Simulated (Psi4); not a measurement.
# BHLYP/def2-SVP (core potential) run of CH3ClFIn (SMILES [CH3][In]([F])[Cl])

Aim: the energy change on altering one bond length of CH3ClFIn at BHLYP/def2-SVP (core potential), from 2 runs. 

Program for the calculation: Psi4 1.11.

1 further run of the same task is left out (set aside as unsound or not needed). Runs told in other sessions of the task aren't counted.

**1. The molecule**

CH3ClFIn has 7 atoms, charge 0, and is taken as a singlet. As SMILES, `[CH3][In]([F])[Cl]`. The coordinates come from a PBE0-D4/def2-TZVP relaxation.

Bond lengths: C1–In2 2.122 Å, In2–F3 1.947 Å, In2–Cl4 2.316 Å, C1–H5 1.089 Å, C1–H6 1.090 Å, C1–H7 1.088 Å. Angles: C1–In2–F3 121.8°, C1–In2–Cl4 129.4°, F3–In2–Cl4 108.8°, In2–C1–H5 109.1°, In2–C1–H6 108.9°, In2–C1–H7 109.1°, H5–C1–H6 109.2°, H5–C1–H7 110.4°, H6–C1–H7 110.2°.

**2. A single-point energy at BHLYP/def2-SVP (core potential)**

Input file input.in:

```
memory 2200 mb

molecule m {
  C     -0.73850497     1.79788543     0.80747997
  In     0.73888291    -1.59889727    -0.72622175
  F      4.35770844    -2.12688675    -1.13478054
  Cl    -1.37647651    -5.15649568    -2.14578401
  H     -2.10307620     2.59459397    -0.51173783
  H     -1.68431289     1.37137425     2.58609020
  H      0.80559025     3.11880400     1.12476499
  units au
  symmetry c1
}

set {
  reference rks
  puream true
  e_convergence 1e-09
  d_convergence 1e-08
  scf_type pk
  dft_radial_points 99
  dft_spherical_points 590
}

energy_value, wavefunction = energy('bhhlyp/def2-SVP', return_wfn=True)
oeprop(wavefunction, 'WIBERG_LOWDIN_INDICES', 'LOWDIN_CHARGES', 'DIPOLE')
print_variables()
```

On the command line:

```
$ psi4 input.in input.out -n 1
```

input.out:

```text
[...]
    !!!  WARNING: ECP capability is in beta. Please check occupations closely.  !!!
[...]
  Running in c1 symmetry.
[...]
  Nuclear repulsion =  240.938697026497664
[...]
  Multiplicity = 1
[...]
  Nalpha       = 28
  Nbeta        = 28
[...]
    Number of basis functions: 87
[...]
   @RKS iter   1:  -789.50012790248377   -1.39413e+00   8.53145e-03 ADIIS/DIIS
[...]
   @RKS iter  11:  -789.76389363971873   -1.69393e-11   7.75341e-09 DIIS
[...]
    Orbital Energies [Eh]
    ---------------------
    Doubly Occupied:
       1A   -102.744786     2A    -25.224721     3A    -10.624744
       4A     -9.858341     5A     -7.514083     6A     -7.509929
       7A     -7.509438     8A     -4.985632     9A     -3.339359
      10A     -3.331610    11A     -3.328832    12A     -1.220334
      13A     -0.940169    14A     -0.916117    15A     -0.910848
      16A     -0.908659    17A     -0.903613    18A     -0.866022
      19A     -0.800734    20A     -0.506547    21A     -0.501927
      22A     -0.501657    23A     -0.442735    24A     -0.438137
      25A     -0.421692    26A     -0.377915    27A     -0.372276
      28A     -0.359285
[...]
  @RKS Final Energy:  -789.76389363971873
   => Energetics <=
    Nuclear Repulsion Energy =            240.9386970264976640
    One-Electron Energy =               -1643.7924501980655805
    Two-Electron Energy =                 645.1804926029991520
    DFT Exchange-Correlation Energy =     -32.0906330711500587
    Empirical Dispersion Energy =           0.0000000000000000
    VV10 Nonlocal Energy =                  0.0000000000000000
    Total Energy =                       -789.7638936397187308
[...]
 Multipole Moments:
 ------------------------------------------------------------------------------------
     Multipole            Electronic (a.u.)      Nuclear  (a.u.)        Total (a.u.)
 ------------------------------------------------------------------------------------
 L = 1.  Multiply by 2.5417464519 to convert [e a0] to [Debye]
 Dipole X            :          8.0225414           -8.8707143           -0.8481729
 Dipole Y            :          9.3511665           -8.0893705            1.2617961
 Dipole Z            :          3.5901639           -3.0043028            0.5858610
 Magnitude           :                                                    1.6293434
[...]
```

Run time: 11 s. Hardware: 1 thread of AMD EPYC 7R43 (Zen 3), shared host; peak memory 1 GiB.

**3. The distorted shape: energy and gradient at BHLYP/def2-SVP (core potential)**

Input file job.json:

```json
{
 "schema_name": "qcschema_input",
 "schema_version": 1,
 "molecule": {
  "schema_name": "qcschema_molecule",
  "schema_version": 2,
  "symbols": ["C", "In", "F", "Cl", "H", "H", "H"],
  "geometry": [0.95378257, 4.64396416, 1.94312978, 2.43117045, 1.24718145, 0.40942806, 6.04999598, 0.71919197, 0.00086927, -1.37647651, -5.15649568, -2.14578401, -0.41078866, 5.44067269, 0.62391198, 0.00797464, 4.21745297, 3.72174001, 2.49787779, 5.96488272, 2.2604148],
  "molecular_charge": 0,
  "molecular_multiplicity": 1,
  "fix_symmetry": "c1",
  "fix_com": true,
  "fix_orientation": true
 },
 "driver": "gradient",
 "model": {
  "method": "bhhlyp",
  "basis": "def2-SVP"
 },
 "keywords": {
  "puream": true,
  "e_convergence": 1e-09,
  "d_convergence": 1e-08,
  "scf_type": "pk",
  "dft_radial_points": 99,
  "dft_spherical_points": 590,
  "scf_properties": ["MAYER_INDICES", "LOWDIN_CHARGES", "QUADRUPOLE"]
 }
}
```

On the command line:

```
$ psi4 --qcschema job.json -n 1 --memory 2200MB
```

stdout:

```text
[...]
    !!!  WARNING: ECP capability is in beta. Please check occupations closely.  !!!
[...]
  Running in c1 symmetry.
[...]
  Nuclear repulsion =  191.377696169048392
[...]
  Multiplicity = 1
[...]
  Nalpha       = 28
  Nbeta        = 28
[...]
    Number of basis functions: 87
[...]
   @RKS iter   1:  -789.26790742840956   -1.42042e+00   8.79064e-03 ADIIS/DIIS
[...]
   @RKS iter  16:  -789.61889542897757   -5.68434e-12   4.50737e-09 DIIS
[...]
  @RKS Final Energy:  -789.61889542897757
   => Energetics <=
    Nuclear Repulsion Energy =            191.3776961690483915
    One-Electron Energy =               -1544.3457114196746716
    Two-Electron Energy =                 595.3825938897491596
    DFT Exchange-Correlation Energy =     -32.0334740681004746
    Empirical Dispersion Energy =           0.0000000000000000
    VV10 Nonlocal Energy =                  0.0000000000000000
    Total Energy =                       -789.6188954289775666
[...]
 Multipole Moments:
 ------------------------------------------------------------------------------------
     Multipole            Electronic (a.u.)      Nuclear  (a.u.)        Total (a.u.)
 ------------------------------------------------------------------------------------
 L = 1.  Multiply by 2.5417464519 to convert [e a0] to [Debye]
 Dipole X            :        -89.5830532           89.9222018            0.3391486
 Dipole Y            :         15.0572691          -11.5100950            3.5471741
 Dipole Z            :         11.1131476           -9.6076700            1.5054775
 Magnitude           :                                                    3.8683237
 L = 2.  Multiply by 1.3450342976 to convert [e a0^2] to [Debye ang]
 Quadrupole XX       :       -541.5385227          497.6205475          -43.9179751
 Quadrupole XY       :       -264.3014580          262.7710257           -1.5304323
[...]
  -Total Gradient:
     Atom            X                  Y                   Z
    ------   -----------------  -----------------  -----------------
       1        0.013309529096    -0.009350140578    -0.004861901363
       2       -0.002656788290     0.025144658998     0.010923297281
       3        0.006325478674     0.002441533131     0.000723486068
       4       -0.012811659210    -0.022954952722    -0.009202365072
       5        0.000359567758     0.000802504561     0.001107821314
       6        0.000136014223     0.001750960183    -0.000249096085
       7       -0.004701736920     0.002184969209     0.001568065004
[...]
```

The result, in JSON:

```text
{
 "driver": "gradient",
 "model": {
  "method": "bhhlyp",
  "basis": "def2-SVP"
 },
 "success": true,
 "return_result": [0.013309529095589783, -0.009350140578483844, -0.004861901363037383, -0.0026567882903449913, 0.02514465899763714, 0.010923297280620161, 0.006325478674222798, 0.002441533130524696, 0.0007234860681181636, -0.012811659209960155, -0.02295495272172044, -0.009202365071547456, 0.0003595677584992407, 0.0008025045613988188, 0.0011078213137505621, 0.00013601422331292745, 0.001750960183391187, -0.0002490960852878227, -0.0047017369201398235, 0.002184969209305207, 0.0015680650043481403],
 "properties": {
  "calcinfo_nbasis": 87,
  "calcinfo_nmo": 87,
  "calcinfo_nalpha": 28,
  "calcinfo_nbeta": 28,
  "calcinfo_natom": 7,
  "nuclear_repulsion_energy": 191.3776961690484,
  "return_energy": -789.6188954289776,
  "return_gradient": [0.013309529095589783, -0.009350140578483844, -0.004861901363037383, -0.0026567882903449913, 0.02514465899763714, 0.010923297280620161, 0.006325478674222798, 0.002441533130524696, 0.0007234860681181636, -0.012811659209960155, -0.02295495272172044, -0.009202365071547456, 0.0003595677584992407, 0.0008025045613988188, 0.0011078213137505621, 0.00013601422331292745, 0.001750960183391187, -0.0002490960852878227, -0.0047017369201398235, 0.002184969209305207, 0.0015680650043481403],
  "scf_one_electron_energy": -1544.3457114196747,
  "scf_two_electron_energy": 595.3825938897492,
  "scf_xc_energy": -32.033474068100475,
  "scf_dipole_moment": [0.33914863029222886, 3.5471740614847906, 1.5054775444519723],
  "scf_total_energy": -789.6188954289776,
  "scf_total_gradient": [0.013309529095589783, -0.009350140578483844, -0.004861901363037383, -0.0026567882903449913, 0.02514465899763714, 0.010923297280620161, 0.006325478674222798, 0.002441533130524696, 0.0007234860681181636, -0.012811659209960155, -0.02295495272172044, -0.009202365071547456, 0.0003595677584992407, 0.0008025045613988188, 0.0011078213137505621, 0.00013601422331292745, 0.001750960183391187, -0.0002490960852878227, -0.0047017369201398235, 0.002184969209305207, 0.0015680650043481403],
  "scf_iterations": 16
 }
}
```

Wall time 17 s (1 thread of AMD EPYC 7R43 (Zen 3), shared host); peak memory 0.98 GiB.

**4. Results**

At BHLYP/def2-SVP (core potential):

```
                                                           quantity          value
                                          first shape: total energy  -789.76389 Eh
                                         first shape: dipole moment         4.14 D
                                           first shape: HOMO energy       -9.78 eV
                                           first shape: LUMO energy       -0.57 eV
                                         first shape: HOMO–LUMO gap        9.21 eV
                                      distorted shape: total energy  -789.61890 Eh
                                     distorted shape: dipole moment         9.83 D
                                       distorted shape: HOMO energy       -7.24 eV
                                       distorted shape: LUMO energy       -4.19 eV
                                     distorted shape: HOMO–LUMO gap        3.06 eV
                          distorted shape: largest force on an atom     1.432 eV/Å
energy change with the In2–Cl4 bond stretched from 2.316 to 4.168 Å       3.946 eV
```

With the In2–Cl4 bond stretched from 2.316 to 4.168 Å the energy rises by 3.95 eV (381 kJ/mol). The first shape isn't relaxed at this level, so the change isn't measured from a minimum. A restricted reference can't describe the breaking bond well at this length.
